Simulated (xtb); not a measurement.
**ZrCl3F (SMILES [F][Zr]([Cl])([Cl])[Cl]), step by step**

Wanted: an optimisation with harmonic vibrations (singlet ZrCl3F, GFN2-xTB), then an optimisation with harmonic vibrations (singlet CH3KO, GFN2-xTB), then an optimisation with harmonic vibrations (singlet CH3Cl3FKOZr, GFN2-xTB) of Cl3FZr and its partners. 

Program for the calculation: xtb 6.7.1 later snapshot.

## Step 1: Starting point

ZrCl3F has 5 atoms, charge 0, and is taken as a singlet. SMILES: `[F][Zr]([Cl])([Cl])[Cl]`. Geometry: a GFN2-xTB relaxation, a rough one for these elements and not checked as a minimum. The run starts from this shape.

Bond lengths: F1–Zr2 1.833 Å, Zr2–Cl3 2.249 Å, Zr2–Cl4 2.249 Å, Zr2–Cl5 2.249 Å. Angles: F1–Zr2–Cl3 112.4°, F1–Zr2–Cl4 112.3°, F1–Zr2–Cl5 112.4°, Cl3–Zr2–Cl4 106.5°, Cl3–Zr2–Cl5 106.5°, Cl4–Zr2–Cl5 106.4°.

## Step 2: An optimisation with harmonic vibrations at GFN2-xTB (run 1)

Input file geom.xyz:

```xyz
5
start
F     -0.396630    -0.303320     1.915780
Zr    -0.029020    -0.022580     0.141820
Cl     1.720880    -1.241170    -0.573360
Cl    -1.763690    -0.558990    -1.185180
Cl     0.468450     2.126060    -0.299050
```

Started as:

```console
$ xtb geom.xyz --ohess tight > run.log 2> xtb.err
```

The program printed:

```text
* xtb version 6.7.1
[...]
          :  # basis functions                  44          :
[...]
          :  # electrons                        32          :
[...]
          :  Hamiltonian                  GFN2-xTB          :
[...]
          :  net charge                          0          :
          :  unpaired electrons                  0          :
[...]
   *** convergence criteria satisfied after 11 iterations ***
[...]
   *** GEOMETRY OPTIMIZATION CONVERGED AFTER 1 ITERATIONS ***
[...]
   *** convergence criteria satisfied after 3 iterations ***
[...]
         ::                     SUMMARY                     ::
         :::::::::::::::::::::::::::::::::::::::::::::::::::::
         :: total energy             -20.300136325062 Eh    ::
         :: gradient norm              0.000084998277 Eh/a0 ::
         :: HOMO-LUMO gap              3.369392526646 eV    ::
         ::.................................................::
         :: SCC energy               -20.346409180343 Eh    ::
         :: -> isotropic ES            0.066361907860 Eh    ::
         :: -> anisotropic ES         -0.000357263072 Eh    ::
         :: -> anisotropic XC         -0.000701943806 Eh    ::
         :: -> dispersion             -0.004211084289 Eh    ::
         :: repulsion energy           0.046272855282 Eh    ::
         :: add. restraining           0.000000000000 Eh    ::
         :: total charge              -0.000000000000 e     ::
         :::::::::::::::::::::::::::::::::::::::::::::::::::::
[...]
        16        2.0000           -0.4612958             -12.5525 (HOMO)
        17                         -0.3374729              -9.1831 (LUMO)
[...]
     #   Z          covCN         q      C6AA      α(0)
     1   9          0.641    -0.407    13.644     4.359
     2  40          2.846     1.265    98.318    23.858
     3  17          0.735    -0.286   108.022    15.898
     4  17          0.735    -0.286   108.015    15.897
     5  17          0.735    -0.286   108.019    15.897
[...]
molecular dipole:
                 x           y           z       tot (Debye)
 q only:        0.005       0.003      -0.023
   full:       -0.051      -0.040       0.252       0.662
molecular quadrupole (traceless):
[...]
 projected vibrational frequencies (cm⁻¹)
eigval :       -0.00    -0.00     0.00     0.00     0.00     0.00
eigval :       88.13    88.31    89.93   107.73   107.77   353.44
eigval :      407.78   407.92   560.92
 reduced masses (amu)
    1:     30.13    2:     41.73    3:     35.12    4:     39.50    5:     37.96    6:     36.51
    7:     38.63    8:     38.64    9:     40.87   10:     23.10   11:     23.10   12:     35.43
   13:     44.74   14:     44.74   15:     22.61
Refinement of some symmetry elements was terminated before convergence was reached.
[...]
         ::                  THERMODYNAMIC                  ::
         :::::::::::::::::::::::::::::::::::::::::::::::::::::
         :: total free energy         -20.329318343185 Eh   ::
         ::.................................................::
         :: total energy              -20.300136325062 Eh   ::
         :: zero point energy           0.005039104930 Eh   ::
         :: G(RRHO) w/o ZPVE           -0.034221123053 Eh   ::
         :: G(RRHO) contrib.           -0.029182018123 Eh   ::
         :::::::::::::::::::::::::::::::::::::::::::::::::::::
[...]
          | TOTAL ENERGY              -20.300136325062 Eh   |
          | TOTAL ENTHALPY            -20.286467863845 Eh   |
          | TOTAL FREE ENERGY         -20.329318343185 Eh   |
          | GRADIENT NORM               0.000084991789 Eh/α |
[...]
```

Standard error:

```text
normal termination of xtb
```

It also wrote vibspectrum:

```text
$vibrational spectrum
#  mode     symmetry     wave number   IR intensity    selection rules
#                         cm**(-1)      (km*mol⁻¹)        IR
     1                      -0.00         0.00000          -
     2                      -0.00         0.00000          -
     3                       0.00         0.00000          -
     4                       0.00         0.00000          -
     5                       0.00         0.00000          -
     6                       0.00         0.00000          -
     7        a             88.13        14.05923         YES
     8        a             88.31        13.99182         YES
     9        a             89.93        17.21003         YES
    10        a            107.73        12.16572         YES
    11        a            107.77        12.19929         YES
    12        a            353.44         5.57962         YES
    13        a            407.78        72.67685         YES
    14        a            407.92        72.86734         YES
    15        a            560.92        68.26835         YES
$end
```

It took 0.18 s on 1 thread of Arm Neoverse V1, shared host.

## Step 3: CH3KO: an optimisation with harmonic vibrations at GFN2-xTB (run 2)

Input file struc.xyz:

```xyz
6

C     -0.19780     0.53870    -0.15290
O      0.26410    -0.70140     0.17500
K      1.01950    -2.72660     0.70980
H     -1.21070     0.75490     0.24930
H      0.44540     1.36410     0.22060
H     -0.27840     0.70620    -1.24830
```

Started as:

```console
$ xtb struc.xyz --gfn2 --ohess tight > out.txt
```

The program printed:

```text
* xtb version 6.7.1
   ID    Z sym.   atoms
    1    6 C      1
    2    8 O      2
    3   19 K      3
    4    1 H      4-6

           -------------------------------------------------
          |                Calculation Setup                |
           -------------------------------------------------

          program call               : xtb struc.xyz --gfn2 --ohess tight
          coordinate file            : struc.xyz
          omp threads                :                     1

molecular fragmentation (1/2 indicates fragments):
111112
# atoms in fragment 1/2:     5     1
 fragment masses (1/2) :       69.12        1.01
CMA distance (Bohr)    :   5.598
constraining FC (au)   :  0.0500

           -------------------------------------------------
          |                 G F N 2 - x T B                 |
           -------------------------------------------------

[... 2 lines left out ...]
        zeta-weighting                 0.500000
[... 34 lines left out ...]
          :  -> SCF convergence          0.1000000E-05 Eh   :
          :  -> wf. convergence          0.1000000E-03 e    :
[... 12 lines left out ...]
   *** convergence criteria cannot be satisfied within 250 iterations ***
[... 14 lines left out ...]
 SCC (total)                   0 d,  0 h,  0 min,  0.236 sec
 SCC setup                      ...        0 min,  0.000 sec (  0.024%)
 Dispersion                     ...        0 min,  0.000 sec (  0.011%)
 classical contributions        ...        0 min,  0.000 sec (  0.002%)
 integral evaluation            ...        0 min,  0.000 sec (  0.099%)
 iterations                     ...        0 min,  0.235 sec ( 99.654%)
 molecular gradient             ...        0 min,  0.000 sec (  0.167%)
 printout                       ...        0 min,  0.000 sec (  0.038%)

########################################################################
[ERROR] Program stopped due to fatal error
-3- Single point calculation terminated
-2- xtb_calculator_singlepoint: Electronic structure method terminated
-1- scf: Self consistent charge iterator did not converge
########################################################################
```

Standard error:

```text
ERROR STOP
Error termination. Backtrace:
abnormal termination of xtb
```

Wall time 0.26 s (1 thread of Arm Neoverse V1, shared host).

The iterations ended before the threshold was met.

## Step 4: CH3Cl3FKOZr: an optimisation with harmonic vibrations at GFN2-xTB (run 3)

Input file struc.xyz:

```xyz
11
start
F     -0.396630    -0.303320     1.915780
Zr    -0.029020    -0.022580     0.141820
Cl     1.720880    -1.241170    -0.573360
Cl    -1.763690    -0.558990    -1.185180
Cl     0.468450     2.126060    -0.299050
C      3.362020     0.651730     2.299350
O      3.729100     0.672880     3.612180
K      4.328030     0.708530     5.756500
H      3.803460    -0.193710     1.729410
H      2.264950     0.563160     2.147440
H      3.659730     1.565140     1.741230
```

Started as:

```console
$ xtb struc.xyz --ohess tight --gfn 2 | tee run.log
```

The program printed:

```text
* xtb version 6.7.1
   ID    Z sym.   atoms
    1    9 F      1
    2   40 Zr     2
    3   17 Cl     3-5
    4    6 C      6
    5    8 O      7
    6   19 K      8
    7    1 H      9-11

           -------------------------------------------------
          |                Calculation Setup                |
           -------------------------------------------------

          program call               : xtb struc.xyz --ohess tight --gfn 2
          coordinate file            : struc.xyz
          omp threads                :                     1

molecular fragmentation (1/2 indicates fragments):
11111222222
# atoms in fragment 1/2:     5     6
 fragment masses (1/2) :      216.58       70.13
CMA distance (Bohr)    :  11.560
constraining FC (au)   :  0.0500

           -------------------------------------------------
          |                 G F N 2 - x T B                 |
           -------------------------------------------------

[... 2 lines left out ...]
        zeta-weighting                 0.500000
[... 34 lines left out ...]
          :  -> SCF convergence          0.1000000E-05 Eh   :
          :  -> wf. convergence          0.1000000E-03 e    :
[... 12 lines left out ...]
   *** convergence criteria cannot be satisfied within 250 iterations ***
[... 16 lines left out ...]
 SCC (total)                   0 d,  0 h,  0 min,  0.368 sec
 SCC setup                      ...        0 min,  0.000 sec (  0.023%)
 Dispersion                     ...        0 min,  0.000 sec (  0.011%)
 classical contributions        ...        0 min,  0.000 sec (  0.002%)
 integral evaluation            ...        0 min,  0.002 sec (  0.491%)
 iterations                     ...        0 min,  0.363 sec ( 98.548%)
 molecular gradient             ...        0 min,  0.003 sec (  0.886%)
 printout                       ...        0 min,  0.000 sec (  0.035%)

########################################################################
[ERROR] Program stopped due to fatal error
-3- Single point calculation terminated
-2- xtb_calculator_singlepoint: Electronic structure method terminated
-1- scf: Self consistent charge iterator did not converge
########################################################################
```

Standard error:

```text
ERROR STOP
Error termination. Backtrace:
abnormal termination of xtb
```

Wall time 0.4 s (1 thread of Arm Neoverse V1, shared host).

The run stopped without converging.

## Step 5: Outcome

| quantity | value |
| --- | --- |
| run 1, GFN2-xTB: total energy at the end | -20.30014 Eh |
| run 1, GFN2-xTB: dipole moment | 0.66 D |
| run 1, GFN2-xTB: HOMO energy | -12.55 eV |
| run 1, GFN2-xTB: LUMO energy | -9.18 eV |
| run 1, GFN2-xTB: HOMO–LUMO gap | 3.37 eV |
| run 1, GFN2-xTB: dispersion energy | -11.06 kJ/mol |
| run 1, GFN2-xTB: mean polarisability (D4 model) | 75.9 bohr³ |
| run 1, GFN2-xTB: lowest harmonic wavenumber | 88 cm⁻¹ |
| run 1, GFN2-xTB: highest harmonic wavenumber | 561 cm⁻¹ |
| run 1, GFN2-xTB: zero-point energy | 13.2 kJ/mol |
| CH3KO | no result (not converged) |
| CH3Cl3FKOZr | no result (not converged) |

All 9 modes (run 1, GFN2-xTB) are real, so the shape is a minimum at this level. 2 of the 3 runs did not end normally.
